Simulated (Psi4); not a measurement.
# BH3Se (SMILES B[SeH]) at XLYP-D4/aug-cc-pVDZ

What is the vertical singlet–triplet gap of BH3Se at XLYP-D4/aug-cc-pVDZ? 

Program for the calculation: Psi4 1.11.

4 further runs of the same task are left out: 2 for a known fault of the program, 1 that didn't finish, 1 set aside as unsound or not needed.

## 1. The system as given

BH3Se: 5 atoms, total charge 0, spin state singlet. As SMILES, `B[SeH]`. The coordinates come from a PBE0-D4/def2-TZVP relaxation.

Bond lengths: B1–Se2 1.899 Å, B1–H3 1.189 Å, B1–H4 1.191 Å, Se2–H5 1.470 Å. Angles: B1–Se2–H5 97.7°, Se2–B1–H3 121.0°, Se2–B1–H4 115.7°, H3–B1–H4 123.2°.

## 2. The charge distribution at XLYP-D4/aug-cc-pVDZ

The input, calc.py:

```python
import psi4

psi4.set_memory(1600000000)
psi4.set_num_threads(1)
psi4.set_output_file('run.log', False)

m = psi4.geometry("""
0 1
B     -0.114800    -0.638000     0.043400
Se     1.035300     0.860500    -0.146800
H     -1.293000    -0.499900     0.125400
H      0.421600    -1.700900     0.073400
H      0.000800     1.904800    -0.136900
""")

psi4.set_options({
    'basis': 'aug-cc-pVDZ',
    'reference': 'rks',
    'scf_type': 'pk',
})

e_tot, wfn = psi4.energy("xlyp-d4", return_wfn=True)
psi4.oeprop(wfn, "MBIS_CHARGES", "MULTIPOLE(3)", "MAYER_INDICES", title="XLYP-D4")
print(f'total energy {e_tot:.8f} hartree = {e_tot * 27.211386:.5f} eV')
```

The run is started by

```bash
$ python calc.py
```

run.log:

```text
[...]
  Running in c1 symmetry.
[...]
  Nuclear repulsion =   79.144119382984840
[...]
  Multiplicity = 1
[...]
  Nalpha       = 21
  Nbeta        = 21
[...]
    Number of basis functions: 86
[...]
   @RKS iter   1: -2428.11625394946441   -2.14437e+00   1.19472e-02 DIIS/ADIIS
[...]
   @RKS iter   9: -2428.56080320178944   -2.02890e-08   3.99709e-07 DIIS
[...]
    Orbital Energies [Eh]
    ---------------------
    Doubly Occupied:
       1A   -452.337002     2A    -57.487562     3A    -51.646182
       4A    -51.644375     5A    -51.644237     6A     -7.571104
       7A     -6.574990     8A     -5.565154     9A     -5.558964
      10A     -5.557602    11A     -2.003151    12A     -2.001578
      13A     -2.000060    14A     -1.995771    15A     -1.995496
      16A     -0.664684    17A     -0.446445    18A     -0.369847
      19A     -0.309667    20A     -0.282051    21A     -0.247239
[...]
  @RKS Final Energy: -2428.56080320178944
   => Energetics <=
    Nuclear Repulsion Energy =             79.1441193829848402
    One-Electron Energy =               -3534.2543980831460431
    Two-Electron Energy =                1119.1796063025590229
    DFT Exchange-Correlation Energy =     -92.6208873372222001
    Empirical Dispersion Energy =          -0.0092434669649222
    VV10 Nonlocal Energy =                  0.0000000000000000
    Total Energy =                      -2428.5608032017894402
[...]
 Multipole Moments:
 ------------------------------------------------------------------------------------
     Multipole            Electronic (a.u.)      Nuclear  (a.u.)        Total (a.u.)
 ------------------------------------------------------------------------------------
 L = 1.  Multiply by 2.5417464519 to convert [e a0] to [Debye]
 Dipole X            :          4.2265285           -4.2990189           -0.0724905
 Dipole Y            :          3.4676486           -3.2094590            0.2581896
 Dipole Z            :         -0.5614497            0.5496862           -0.0117636
 Magnitude           :                                                    0.2684308
 L = 2.  Multiply by 1.3450342976 to convert [e a0^2] to [Debye ang]
 Quadrupole XX       :        -60.6075103           40.5385314          -20.0689789
 Quadrupole XY       :        -36.4831940           35.5910057           -0.8921884
[...]
```

On the terminal:

```text
total energy -2428.56080320 hartree = -66084.50544 eV
```

Wall time 14 s (1 thread of Intel Xeon 6975P-C (Granite Rapids), shared host); peak memory 0.78 GiB.

Atomic charges (e):

```csv
atom,MBIS
B1,+0.248
Se2,-0.150
H3,-0.106
H4,-0.101
H5,+0.109
```

## 3. The triplet, same level

The input, job.py:

```python
import psi4

psi4.set_memory(1600000000)
psi4.set_num_threads(1)
psi4.set_output_file('run.log', False)

geom = psi4.geometry("""
0 3
B     -0.114800    -0.638000     0.043400
Se     1.035300     0.860500    -0.146800
H     -1.293000    -0.499900     0.125400
H      0.421600    -1.700900     0.073400
H      0.000800     1.904800    -0.136900
""")

psi4.set_options(dict(reference='uks', scf_type='pk'))

e, wfn = psi4.energy("xlyp-d4/aug-cc-pVDZ", return_wfn=True)
psi4.oeprop(wfn, "MBIS_CHARGES", "MULTIPOLE(3)", "MAYER_INDICES")
print(f'total energy {e:.8f} hartree = {e * 27.211386:.5f} eV')
for k, v in sorted(psi4.core.scalar_variables().items()):
    print(f'{k:45s} {v:18.10f}')
```

The run is started by

```bash
$ python job.py
```

run.log:

```text
[...]
  Running in c1 symmetry.
[...]
  Nuclear repulsion =   79.144119382984840
[...]
  Multiplicity = 3
[...]
  Nalpha       = 22
  Nbeta        = 20
[...]
    Number of basis functions: 86
[...]
   @UKS iter   1: -2427.92220135294610   -1.95032e+00   1.18762e-02 DIIS/ADIIS
[...]
   @UKS iter  30: -2428.39569659425933   -1.22432e-08   9.13797e-07 DIIS
[...]
   @S^2 Observed:                2.004223677E+00
[...]
    Orbital Energies [Eh]
    ---------------------
    Alpha Occupied:
       1A   -452.411885     2A    -57.560814     3A    -51.720922
       4A    -51.718755     5A    -51.716316     6A     -7.645006
       7A     -6.510356     8A     -5.640176     9A     -5.635799
      10A     -5.627740    11A     -2.079022    12A     -2.078317
      13A     -2.072330    14A     -2.069195    15A     -2.068034
      16A     -0.727686    17A     -0.452015    18A     -0.395606
      19A     -0.321909    20A     -0.305917    21A     -0.277995
      22A     -0.094657
    Alpha Virtual:
      23A     -0.069907    24A     -0.020422    25A      0.005539
[...]
  @UKS Final Energy: -2428.39569659425933
   => Energetics <=
    Nuclear Repulsion Energy =             79.1441193829848402
    One-Electron Energy =               -3532.0148467350072679
    Two-Electron Energy =                1117.0970197831275073
    DFT Exchange-Correlation Energy =     -92.6127455583992969
    Empirical Dispersion Energy =          -0.0092434669649222
    VV10 Nonlocal Energy =                  0.0000000000000000
    Total Energy =                      -2428.3956965942593342
[...]
 Multipole Moments:
 ------------------------------------------------------------------------------------
     Multipole            Electronic (a.u.)      Nuclear  (a.u.)        Total (a.u.)
 ------------------------------------------------------------------------------------
 L = 1.  Multiply by 2.5417464519 to convert [e a0] to [Debye]
 Dipole X            :          4.9450417           -4.2990189            0.6460228
 Dipole Y            :          4.5363805           -3.2094590            1.3269214
 Dipole Z            :         -0.7176117            0.5496862           -0.1679256
 Magnitude           :                                                    1.4853501
 L = 2.  Multiply by 1.3450342976 to convert [e a0^2] to [Debye ang]
 Quadrupole XX       :        -62.4792222           40.5385314          -21.9406908
 Quadrupole XY       :        -38.9128049           35.5910057           -3.3217992
[...]
```

On the terminal:

```text
total energy -2428.39569659 hartree = -66080.01266 eV
CURRENT ENERGY                                  -2428.3956965943
CURRENT REFERENCE ENERGY                        -2428.3956965943
DD SOLVATION ENERGY                                 0.0000000000
DFT FUNCTIONAL TOTAL ENERGY                     -2428.3864531273
DFT TOTAL ENERGY                                -2428.3956965943
DFT VV10 ENERGY                                     0.0000000000
DFT XC ENERGY                                     -92.6127455584
DISPERSION CORRECTION ENERGY                       -0.0092434670
GRID ELECTRONS ALPHA                               22.0000145981
GRID ELECTRONS BETA                                20.0000091424
GRID ELECTRONS TOTAL                               42.0000237405
NUCLEAR REPULSION ENERGY                           79.1441193830
ONE-ELECTRON ENERGY                             -3532.0148467350
PCM POLARIZATION ENERGY                             0.0000000000
PE ENERGY                                           0.0000000000
SCF ITERATION ENERGY                            -2428.3956965943
SCF ITERATIONS                                     30.0000000000
SCF TOTAL ENERGY                                -2428.3956965943
TWO-ELECTRON ENERGY                              1117.0970197831
XC GRID RADIAL POINTS                              75.0000000000
XC GRID SPHERICAL POINTS                          302.0000000000
XC GRID TOTAL POINTS                           110335.0000000000
XLYP-D4(BJ,EEQ)ATM DISPERSION CORRECTION ENERGY      -0.0092434670
```

It took 22 s on 1 thread of Intel Xeon 6975P-C (Granite Rapids), shared host; peak memory 0.78 GiB.

Atomic charges (e):

```csv
atom,MBIS
B1,-0.512
Se2,+0.406
H3,+0.003
H4,-0.000
H5,+0.103
```

## 4. Summary of results

Level: XLYP-D4/aug-cc-pVDZ.

```
                                        quantity           value
                           singlet: total energy  -2428.56080 Eh
                          singlet: dipole moment          0.68 D
                            singlet: HOMO energy        -6.73 eV
                            singlet: LUMO energy        -2.28 eV
                          singlet: HOMO–LUMO gap         4.45 eV
                      singlet: dispersion energy   -24.27 kJ/mol
                           triplet: total energy  -2428.39570 Eh
                          triplet: dipole moment          3.78 D
     triplet: HOMO energy (highest over α and β)        -2.58 eV
                      triplet: dispersion energy   -24.27 kJ/mol
                                   triplet: ⟨S²⟩           2.004
vertical energy of the triplet above the singlet        4.493 eV
```

At this shape the triplet lies 4.49 eV (433 kJ/mol) above the singlet.
